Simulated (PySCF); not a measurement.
# C6H8NP: a tour of settings, part 2 of 2

PySCF 2.14.0. Atoms count from 0. Earlier steps stand in the parts before.

## Step 5: Nuclear shieldings: PBE/3-21G

The job: settings as JSON, then the geometry in Å.

```
{"job": {"kind": "nmr", "xc": "PBE", "basis": "3-21G", "pop": true, "grid": 1, "scf": {"level_shift": 0.2}}, "charge": 0, "multiplicity": 1}
C     -2.166285    -1.310613    -0.014847
C     -1.149276    -0.213405    -0.091180
C      0.200970    -0.499629     0.107924
C      1.207517     0.443889     0.057101
C      2.628038     0.017837     0.288667
P      0.896594     2.137084    -0.270202
C     -0.834604     2.042020    -0.446065
N     -1.617834     0.997312    -0.352014
H     -3.155987    -0.902656    -0.196448
H     -2.146399    -1.779009     0.968224
H     -1.952604    -2.077466    -0.758061
H      0.472805    -1.527950     0.315033
H      3.303196     0.868992     0.220850
H      2.732526    -0.434024     1.275280
H      2.926644    -0.725329    -0.451029
H     -1.352899     2.971890    -0.664645
```

Method: GIAO PBE/3-21G NMR shielding, non-relativistic, gas phase.

Log:

```text
final grid: 62392 points
cycle   1  E = -625.6440059447  dE =  6.478e-01  |g| = 3.618e-01  |ddm| = 4.343e+00
cycle   2  E = -625.6520110569  dE = -8.005e-03  |g| = 3.948e-01  |ddm| = 1.110e+00
cycle   3  E = -625.6821056666  dE = -3.009e-02  |g| = 8.331e-02  |ddm| = 2.836e-01
cycle   4  E = -625.6838830725  dE = -1.777e-03  |g| = 3.123e-02  |ddm| = 1.271e-01
cycle   5  E = -625.6841339653  dE = -2.509e-04  |g| = 5.103e-03  |ddm| = 4.896e-02
cycle   6  E = -625.6841411336  dE = -7.168e-06  |g| = 3.363e-03  |ddm| = 1.099e-02
cycle   7  E = -625.6841432640  dE = -2.130e-06  |g| = 1.466e-03  |ddm| = 3.394e-03
cycle   8  E = -625.6841437386  dE = -4.746e-07  |g| = 4.459e-04  |ddm| = 1.725e-03
cycle   9  E = -625.6841437836  dE = -4.500e-08  |g| = 1.117e-04  |ddm| = 4.564e-04
cycle  10  E = -625.6841437872  dE = -3.572e-09  |g| = 2.912e-05  |ddm| = 1.425e-04
cycle  11  E = -625.6841437875  dE = -3.022e-10  |g| = 9.283e-06  |ddm| = 5.685e-05
level shift removed, Fock matrix diagonalised once more
converged SCF energy = -625.6841437875

GIAO shielding tensors (ppm)
atom      isotropic    diamagn.    paramagn.     s11        s22        s33       span
  0 C      177.468     248.162     -70.694    154.901    172.544    204.958     50.057
  1 C       71.257     245.832    -174.575      6.082     41.775    165.915    159.832
  2 C       98.887     251.608    -152.721     17.060     95.363    184.239    167.179
  3 C       49.232     257.085    -207.853    -80.093     30.507    197.282    277.375
  4 C      176.877     247.173     -70.296    159.118    169.002    202.510     43.393
  5 P      260.232     967.069    -706.837     52.668     84.457    643.572    590.903
  6 C       46.908     260.175    -213.267    -88.446     64.799    164.370    252.816
  7 N      -28.738     337.473    -366.212   -338.800    -66.760    319.345    658.145
  8 H       30.483      30.718      -0.235     26.120     28.986     36.344     10.224
  9 H       29.939      29.732       0.207     25.548     29.237     35.031      9.482
 10 H       29.941      29.733       0.208     25.545     29.246     35.032      9.487
 11 H       25.612      32.673      -7.061     21.289     24.464     31.082      9.793
 12 H       30.263      30.580      -0.317     25.469     30.088     35.232      9.762
 13 H       29.881      29.508       0.374     25.201     28.690     35.752     10.551
 14 H       29.879      29.503       0.376     25.217     28.666     35.754     10.537
 15 H       22.231      30.936      -8.705     19.227     20.207     27.260      8.033
```

It took 31 s on 1 thread, shared host.

The references, computed at this level on geometries of the same kind, shield at (ppm): 1H TMS 33.14, 13C TMS 205.6, 15N NH3 265.7, 31P PH3 655.4. Their shielding less the atom's gives the shift. The references are single molecules in the gas phase, so shifts against H2O, NH3, PH3, H3PO4 or CFCl3 are not on the usual liquid scales and can be off by tens of ppm. Atoms listed in one row are averaged.

```
        atoms                                          environment  σ (ppm)  δ (ppm)
           C6                  aromatic CH next to a ring nitrogen     46.9    158.7
           C3                          substituted aromatic carbon     49.2    156.4
           C1  substituted aromatic carbon next to a ring nitrogen     71.3    134.4
           C2                                          aromatic CH     98.9    106.7
           C4                    methyl carbon on an aromatic ring    176.9     28.8
           C0                    methyl carbon on an aromatic ring    177.5     28.2
          H15   hydrogen on an aromatic CH next to a ring nitrogen    22.23    10.91
          H11                           hydrogen on an aromatic CH    25.61     7.53
H12, H13, H14      hydrogen on a methyl carbon on an aromatic ring    30.01     3.13
  H8, H9, H10      hydrogen on a methyl carbon on an aromatic ring    30.12     3.02
           P5       phosphorus bonded to 2 C, in a 6-membered ring    260.2    395.1
           N7                          pyridine-type ring nitrogen    -28.7    294.5
```

The run also stored atomic charges by several schemes (e):

```
atoms  Mulliken    IAO  Hirshfeld  ESP fit
   C0     -0.64  -0.46      -0.08    -0.59
   C1      0.22   0.13       0.07     0.83
   C2     -0.12  -0.18      -0.06    -0.81
   C3     -0.47  -0.15      -0.04     0.58
   C4     -0.63  -0.44      -0.07    -0.62
   P5      0.70   0.24       0.02    -0.38
   C6     -0.40  -0.23      -0.04     0.36
   N7     -0.49  -0.22      -0.13    -0.70
```

Mayer bond orders: C0–C1 0.96, C1–C2 1.30, C2–C3 1.38, C3–C4 0.98, C3–P5 1.17, P5–C6 1.18, C6–N7 1.40, N7–C1 1.34.

Ring of atoms C1, C2, C3, P5, C6, N7: NICS(0) -5.8, NICS(1) -9.6, NICS(1)zz -22.5 ppm (means of both faces).

## Step 6: Shielding tensors: PW91/pcSseg-1 in chloroform

Same as in step 5 but for these lines:

```diff
@@ -1,2 +1,2 @@
-{"job": {"kind": "nmr", "xc": "PBE", "basis": "3-21G", "pop": true, "grid": 1, "scf": {"level_shift": 0.2}}, "charge": 0, "multiplicity": 1}
+{"job": {"kind": "nmr", "xc": "PW91", "basis": "pcSseg-1", "solvent": "chloroform", "pop": false, "scf": {"aux": "def2-qzvpp-jkfit"}}, "charge": 0, "multiplicity": 1}
 C     -2.166285    -1.310613    -0.014847
```

Method: GIAO PW91/pcSseg-1 NMR shielding, non-relativistic, IEF-PCM chloroform.

Log:

```text
final grid: 133144 points
cycle   1  E = -629.2946480063  dE =  9.686e-01  |g| = 5.704e-01  |ddm| = 3.990e+00
cycle   2  E = -629.1652823845  dE =  1.294e-01  |g| = 8.802e-01  |ddm| = 1.582e+00
cycle   3  E = -629.3725058898  dE = -2.072e-01  |g| = 1.831e-01  |ddm| = 1.174e+00
cycle   4  E = -629.3823750101  dE = -9.869e-03  |g| = 4.872e-02  |ddm| = 2.688e-01
cycle   5  E = -629.3828259993  dE = -4.510e-04  |g| = 2.262e-02  |ddm| = 6.548e-02
cycle   6  E = -629.3829416927  dE = -1.157e-04  |g| = 8.097e-03  |ddm| = 2.685e-02
cycle   7  E = -629.3829566092  dE = -1.492e-05  |g| = 3.470e-03  |ddm| = 1.070e-02
cycle   8  E = -629.3829595919  dE = -2.983e-06  |g| = 1.169e-03  |ddm| = 4.572e-03
cycle   9  E = -629.3829599641  dE = -3.722e-07  |g| = 2.169e-04  |ddm| = 1.428e-03
cycle  10  E = -629.3829599750  dE = -1.093e-08  |g| = 1.003e-04  |ddm| = 2.806e-04
cycle  11  E = -629.3829599774  dE = -2.376e-09  |g| = 2.758e-05  |ddm| = 1.061e-04
cycle  12  E = -629.3829599776  dE = -1.867e-10  |g| = 3.987e-06  |ddm| = 3.570e-05
converged SCF energy = -629.3829599776

GIAO shielding tensors (ppm)
atom      isotropic    diamagn.    paramagn.     s11        s22        s33       span
  0 C      150.933     249.135     -98.202    123.046    145.699    184.055     61.009
  1 C       21.602     256.779    -235.177    -58.240    -16.350    139.396    197.636
  2 C       53.107     256.129    -203.022    -48.760     49.622    158.459    207.219
  3 C       -6.880     265.125    -272.004   -168.373    -28.450    176.184    344.557
  4 C      152.147     245.256     -93.108    133.832    141.738    180.872     47.039
  5 P      115.198     969.724    -854.526   -109.605    -69.171    524.369    633.974
  6 C       -6.538     258.962    -265.500   -169.187     17.208    132.366    301.554
  7 N      -89.127     333.411    -422.539   -404.391   -157.585    294.595    698.986
  8 H       29.060      28.983       0.077     24.935     27.953     34.290      9.355
  9 H       28.577      29.361      -0.784     24.450     28.014     33.267      8.817
 10 H       28.581      29.367      -0.786     24.451     28.023     33.269      8.818
 11 H       23.838      35.858     -12.020     19.518     21.581     30.416     10.898
 12 H       28.905      28.613       0.292     24.454     29.025     33.236      8.782
 13 H       28.631      28.677      -0.046     24.331     27.514     34.048      9.718
 14 H       28.628      28.662      -0.034     24.344     27.489     34.051      9.707
 15 H       21.270      29.809      -8.539     18.157     18.643     27.011      8.854
```

It took 64 s on 1 thread, shared host.

In short: δ C3 189.0, C6 188.7, C1 160.5, C2 129.0, H15 10.36, H11 7.80 ppm.

## Step 7: Comparing the runs: NMR shifts

Shifts (ppm) of some atoms, chosen among heavy atoms and hydrogens apart, with basis size and wall time:

```csv
run,C6,C3,C1,C2,C0,H15,H11,functions,time
PBE/3-21G,158.7,156.4,134.4,106.7,28.2,10.91,7.53,92,31 s
PW91/pcSseg-1 in chloroform,188.7,189.0,160.5,129.0,31.2,10.36,7.80,183,64 s
```

## Step 8: Outcome

The summary covers parts 1 to 2.

```
                                                          quantity                                            value
                        largest coupling of the table (KT2/6-31G*)                         1J(C,H) C6–H15, 177.3 Hz
                                    lowest singlet (PBE0/pcSseg-1)                      3.85 eV (322 nm), f = 0.003
                          brightest single state of those computed                     state 11, 7.38 eV, f = 0.369
                                13C shifts against TMS (PBE/3-21G)       158.7, 156.4, 134.4, 106.7, 28.8, 28.2 ppm
1H shifts against TMS (PBE/3-21G, means over atoms taken as alike)                      10.91, 7.53, 3.13, 3.02 ppm
                                31P shifts against PH3 (PBE/3-21G)                                        395.1 ppm
                                15N shifts against NH3 (PBE/3-21G)                                        294.5 ppm
                                          range of the shift of C3                               156.4 to 189.0 ppm
                                     property runs in this session  5, of which 0 failed and 1 gave unsound results
```

Single values in the summary come from the first run of each kind that ended normally (PBE/3-21G; KT2/6-31G*; PBE0/pcSseg-1), which need not be the best level. Of the pairs tabulated at KT2/6-31G*, C6–H15 couples most strongly (177.3 Hz; Fermi contact 176.6 Hz). The first singlet state (HOMO→LUMO 0.97) lies at 3.85 eV and is weak; of the 25 states computed, the strongest absorption comes from state 11 at 7.38 eV. States above −ε(HOMO) lie where TDDFT describes them poorly and they hang on the basis; the brightest is among them. The basis of PBE0/pcSseg-1 has no diffuse functions, so Rydberg states are missing and the high states are unreliable. At PBE/3-21G: The widest tensor belongs to N7: span 658 ppm, with a paramagnetic part of -366 ppm. NICS(1)zz of -23 ppm above the planar ring from C1 marks a diatropic (aromatic) ring current. Among the atoms with a shift in every run: Across the 2 runs the shift of C3 moves most, between 156.4 (PBE/3-21G) and 189.0 ppm (PW91/pcSseg-1 in chloroform). Couplings from bases without tight functions are rough.
